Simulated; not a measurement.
**H4OS2Si: harmonic frequencies at the relaxed geometry, by script**

Wanted for H4OS2Si: harmonic frequencies at the relaxed geometry.

Computed with the Python package of the program. Level of theory: B3LYP/6-31G*.

## Step 1: Starting point

Bond lengths: O1–Si2 1.590 Å, Si2–S3 2.112 Å, Si2–S4 2.065 Å, O1–H5 1.004 Å, Si2–H6 1.485 Å, S3–H7 1.374 Å, S4–H8 1.312 Å. Angles: O1–Si2–S3 105.9°, O1–Si2–S4 109.5°, O1–Si2–H6 111.4°, S3–Si2–S4 107.1°, S3–Si2–H6 111.7°, S4–Si2–H6 111.1°, Si2–O1–H5 118.1°, Si2–S3–H7 97.1°, Si2–S4–H8 98.7°.

No structure file is read: the coordinates are typed or built in the script.

## Step 2: Script

File freq_h4os2si.py:

```python
# -*- coding: utf-8 -*-
"""Vibrations and zero-point energy of H4OS2Si."""

import itertools

import dft as az
from ase import Atoms
from ase.data import atomic_numbers, covalent_radii
from ase.thermochemistry import IdealGasThermo
import numpy as np

GEOMETRY = """
O    -0.75260    1.59210   -0.68190
Si   -0.03010    0.45810    0.16630
S     1.45920   -0.34740   -1.09590
S    -1.36980   -1.06060    0.56940
H    -1.19420    1.32860   -1.54370
H     0.55000    1.00550    1.41940
H     2.01740   -1.20220   -0.17700
H    -0.58760   -1.83120    1.28760
"""


def main():
    h4os2si = az.Crystal.molecule()
    for line in GEOMETRY.strip().splitlines():
        symbol, *xyz = line.split()
        h4os2si = h4os2si.atom(symbol, [float(v) for v in xyz])

    job = h4os2si.calculation().basis(gaussian="6-31G*").functional("b3lyp")
    symbols = [site.symbol for site in h4os2si.cartesian_sites]
    start = np.array([site.position_ang for site in h4os2si.cartesian_sites], dtype=float)
    report = job.relax(force_tolerance=0.003).run(threads=1, pin="off").report
    end = np.array(report["positions_ang"])

    # pairs closer than 1.2 times the sum of covalent radii, before or after
    radius = [covalent_radii[atomic_numbers[s]] for s in symbols]
    span = lambda where, i, j: np.linalg.norm(where[i] - where[j])
    bonded = [(i, j) for i, j in itertools.combinations(range(len(symbols)), 2) if min(span(start, i, j), span(end, i, j)) < 1.2 * (radius[i] + radius[j])]
    print("pair        before    after (A)")
    for i, j in bonded:
        print(f"{symbols[i]}{i}-{symbols[j]}{j}".ljust(10), f"{span(start, i, j):8.4f} {span(end, i, j):8.4f}")

    # same settings at the minimum
    minimum = az.Crystal.molecule()
    for symbol, place in zip(symbols, end):
        minimum = minimum.atom(symbol, place.tolist())
    vibrating = (
        minimum.calculation()
        .basis(gaussian="6-31G*")
        .functional("b3lyp")
        .phonons(temperatures=(298.15, 498.15, 100))
    )
    vib = vibrating.run(threads=1, pin="off").report["vibrations"]
    sums = vib["harmonic_sums"]
    modes = [m["omega_inv_cm"] for m in sums["modes_at_gamma"] if m["rigid_motion"] == "no"]
    print("frequencies (1/cm):", " ".join(f"{w:.0f}" for w in modes))
    print("imaginary modes:", sum(w < 0 for w in modes), " zero-point energy:", round(sums["zero_point_energy_ev"], 4), "eV")
    # rigid rotor and ideal gas, symmetry number taken as one
    gas = IdealGasThermo(vib_energies=[w / 8065.544 for w in modes if w > 0], geometry="linear" if len(modes) == 3 * len(symbols) - 5 else "nonlinear",
                         atoms=Atoms(symbols, positions=end), symmetrynumber=1, spin=0.0)
    print(f"H(298 K) - E = {gas.get_enthalpy(298.15, verbose=False):.4f} eV")
    print(f"S(298 K, 1 bar) = {96485.33 * gas.get_entropy(298.15, 1e5, verbose=False):.1f} J/(mol K) with symmetry number 1")


if __name__ == "__main__":
    main()
```

## Step 3: What the engine is handed

The package turns the script's settings into the engine's input (first run):

```yaml
crystal:
  periodic: [false, false, false]
  atoms:
    - { symbol: O, position_ang: [-0.7526, 1.5921, -0.6819] }
    - { symbol: Si, position_ang: [-0.0301, 0.4581, 0.1663] }
    - { symbol: S, position_ang: [1.4592, -0.3474, -1.0959] }
    - { symbol: S, position_ang: [-1.3698, -1.0606, 0.5694] }
    - { symbol: H, position_ang: [-1.1942, 1.3286, -1.5437] }
    - { symbol: H, position_ang: [0.55, 1.0055, 1.4194] }
    - { symbol: H, position_ang: [2.0174, -1.2022, -0.177] }
    - { symbol: H, position_ang: [-0.5876, -1.8312, 1.2876] }
basis:
  gaussian:
    orbitals: "6-31G*"
hamiltonian:
  xc: b3lyp
relax:
  f_tol: 0.003
```

## Step 4: Launch

Started as:

```console
> python freq_h4os2si.py
```

Log:

```text
pair        before    after (A)
O0-Si1       1.5898   1.6553
O0-H4        1.0036   0.9682
Si1-S2       2.1119   2.1618
Si1-S3       2.0649   2.1575
Si1-H5       1.4854   1.4748
S2-H6        1.3736   1.3501
S3-H7        1.3120   1.3516
frequencies (1/cm): 153 165 213 263 274 322 453 534 688 756 798 858 906 930 2317 2673 2687 3799
imaginary modes: 0  zero-point energy: 1.1648 eV
H(298 K) - E = 1.3771 eV
S(298 K, 1 bar) = 341.8 J/(mol K) with symmetry number 1
```

Wall time 6.4 min (1 thread of Arm Neoverse N1, shared host); peak memory 0.29 GiB.

## Step 5: What changed from run to run

The engine's inputs for the other runs:

Run 2, against run 1:

```diff
@@ -4,8 +4,8 @@
-    - { symbol: O, position_ang: [-0.7526, 1.5921, -0.6819] }
-    - { symbol: Si, position_ang: [-0.0301, 0.4581, 0.1663] }
-    - { symbol: S, position_ang: [1.4592, -0.3474, -1.0959] }
-    - { symbol: S, position_ang: [-1.3698, -1.0606, 0.5694] }
-    - { symbol: H, position_ang: [-1.1942, 1.3286, -1.5437] }
-    - { symbol: H, position_ang: [0.55, 1.0055, 1.4194] }
-    - { symbol: H, position_ang: [2.0174, -1.2022, -0.177] }
-    - { symbol: H, position_ang: [-0.5876, -1.8312, 1.2876] }
+    - { symbol: O, position_ang: [-0.8344969254674335, 1.461575522874356, -0.7530794350568087] }
+    - { symbol: Si, position_ang: [0.06764580492481088, 0.521000934201361, 0.26739078303066893] }
+    - { symbol: S, position_ang: [1.6462266989842167, -0.3285166473477468, -0.9407445435662252] }
+    - { symbol: S, position_ang: [-0.9885822453492007, -1.0224080202336767, 1.343065998142324] }
+    - { symbol: H, position_ang: [-1.2023676323469443, 1.0404529366023603, -1.5434685691912535] }
+    - { symbol: H, position_ang: [0.527680760994387, 1.4347221386875415, 1.3297728407374998] }
+    - { symbol: H, position_ang: [2.0164482824597765, -1.2873538217555842, -0.06539969485875193] }
+    - { symbol: H, position_ang: [-1.1402547441996125, -1.876573043028611, 0.3066626207625473] }
@@ -17,2 +17,5 @@
-relax:
-  f_tol: 0.003
+phonons:
+  temperatures:
+    t_min: 298.15
+    t_max: 498.15
+    t_step: 100.0
```

## Step 6: Run by run

One row for each of the 2 runs:

| run | kind of run | energy from run 2 (eV) | SCF cycles in all | CPU time (s) |
| --- | --- | --- | --- | --- |
| 1 | relaxation | 0.0000 | 220 | 190 |
| 2 | phonons | 0.0000 | 304 | 200 |

## Step 7: Path of the relaxation of run 1

The steps of the relaxation:

| step | E - E(step 1) (eV) | largest force component (eV/Å) |
| --- | --- | --- |
| 1 | 0.0000 | 2.4074 |
| 2 | -0.2782 | 1.0763 |
| 3 | -0.2975 | 0.5106 |
| 4 | -0.3203 | 0.1893 |
| 5 | -0.3219 | 0.1653 |
| 6 | -0.3247 | 0.1598 |
| 7 | -0.3272 | 0.1537 |
| 8 | -0.3283 | 0.1230 |
| 9 | -0.3295 | 0.1924 |
| 10 | -0.3318 | 0.2171 |
| 11 | -0.3418 | 0.0456 |
| 12 | -0.3381 | 0.5870 |
| 13 | -0.3483 | 0.0894 |
| 14 | -0.3552 | 0.2926 |
| 15 | -0.3726 | 0.1729 |
| 16 | -0.3819 | 0.3684 |
| 17 | -0.3683 | 0.9547 |
| 18 | -0.4081 | 0.1254 |
| 19 | -0.4175 | 0.0508 |
| 20 | -0.4078 | 0.2564 |
| 21 | -0.4225 | 0.0835 |
| 22 | -0.4246 | 0.0911 |
| 23 | -0.4272 | 0.2204 |
| 24 | -0.4295 | 0.0887 |
| 25 | -0.4297 | 0.0515 |
| 26 | -0.4301 | 0.0421 |
| 27 | -0.4303 | 0.0115 |
| 28 | -0.4304 | 0.0018 |

Step 1 is the start. Steps 12, 17, 20 were tried and not accepted.

Before: Bond lengths: O1–Si2 1.590 Å, Si2–S3 2.112 Å, Si2–S4 2.065 Å, O1–H5 1.004 Å, Si2–H6 1.485 Å, S3–H7 1.374 Å, S4–H8 1.312 Å. Angles: O1–Si2–S3 105.9°, O1–Si2–S4 109.5°, O1–Si2–H6 111.4°, S3–Si2–S4 107.1°, S3–Si2–H6 111.7°, S4–Si2–H6 111.1°, Si2–O1–H5 118.1°, Si2–S3–H7 97.1°, Si2–S4–H8 98.7°.

After: Bond lengths: O1–Si2 1.655 Å, Si2–S3 2.162 Å, Si2–S4 2.157 Å, O1–H5 0.968 Å, Si2–H6 1.475 Å, S3–H7 1.350 Å, S4–H8 1.352 Å. Angles: O1–Si2–S3 106.1°, O1–Si2–S4 116.6°, O1–Si2–H6 105.2°, S3–Si2–S4 110.8°, S3–Si2–H6 114.7°, S4–Si2–H6 103.7°, Si2–O1–H5 117.6°, Si2–S3–H7 96.7°, Si2–S4–H8 97.2°.

## Step 8: Vibrations

Frequencies (cm⁻¹; negative: imaginary): 153, 165, 213, 263, 274, 322, 453, 534, 688, 756, 798, 858, 906, 930, 2317, 2673, 2687, 3799.

## Step 9: What came out

| quantity | value |
| --- | --- |
| runs compared | 2 |
| moves of the relaxation of run 1 | 24 |
| energy gained in run 1 | 0.430 eV |
| last largest force component of run 1 | 0.0018 eV/Å |
| highest frequency | 3799 cm⁻¹ |
| imaginary modes | 0 |
| zero-point energy | 1.165 eV |

**Reading.** Run 1: After 24 moves the largest shift is 1.127 Å, of atom 8 (H). All frequencies are real, so the geometry is a minimum. The values are harmonic; measured fundamentals also hold anharmonic shifts, mostly downward for stretches. Caveats:
- The frequencies are harmonic and unscaled, in a modest basis.
- b3lyp holds the VWN-RPA fit, as in Gaussian; the form of ORCA and Turbomole is b3lyp5.
- The result belongs to the one conformer reached from this start, and soft torsions count as harmonic oscillators.
- The entropy takes a symmetry number of 1; a symmetric molecule's is lower by R ln(sigma).
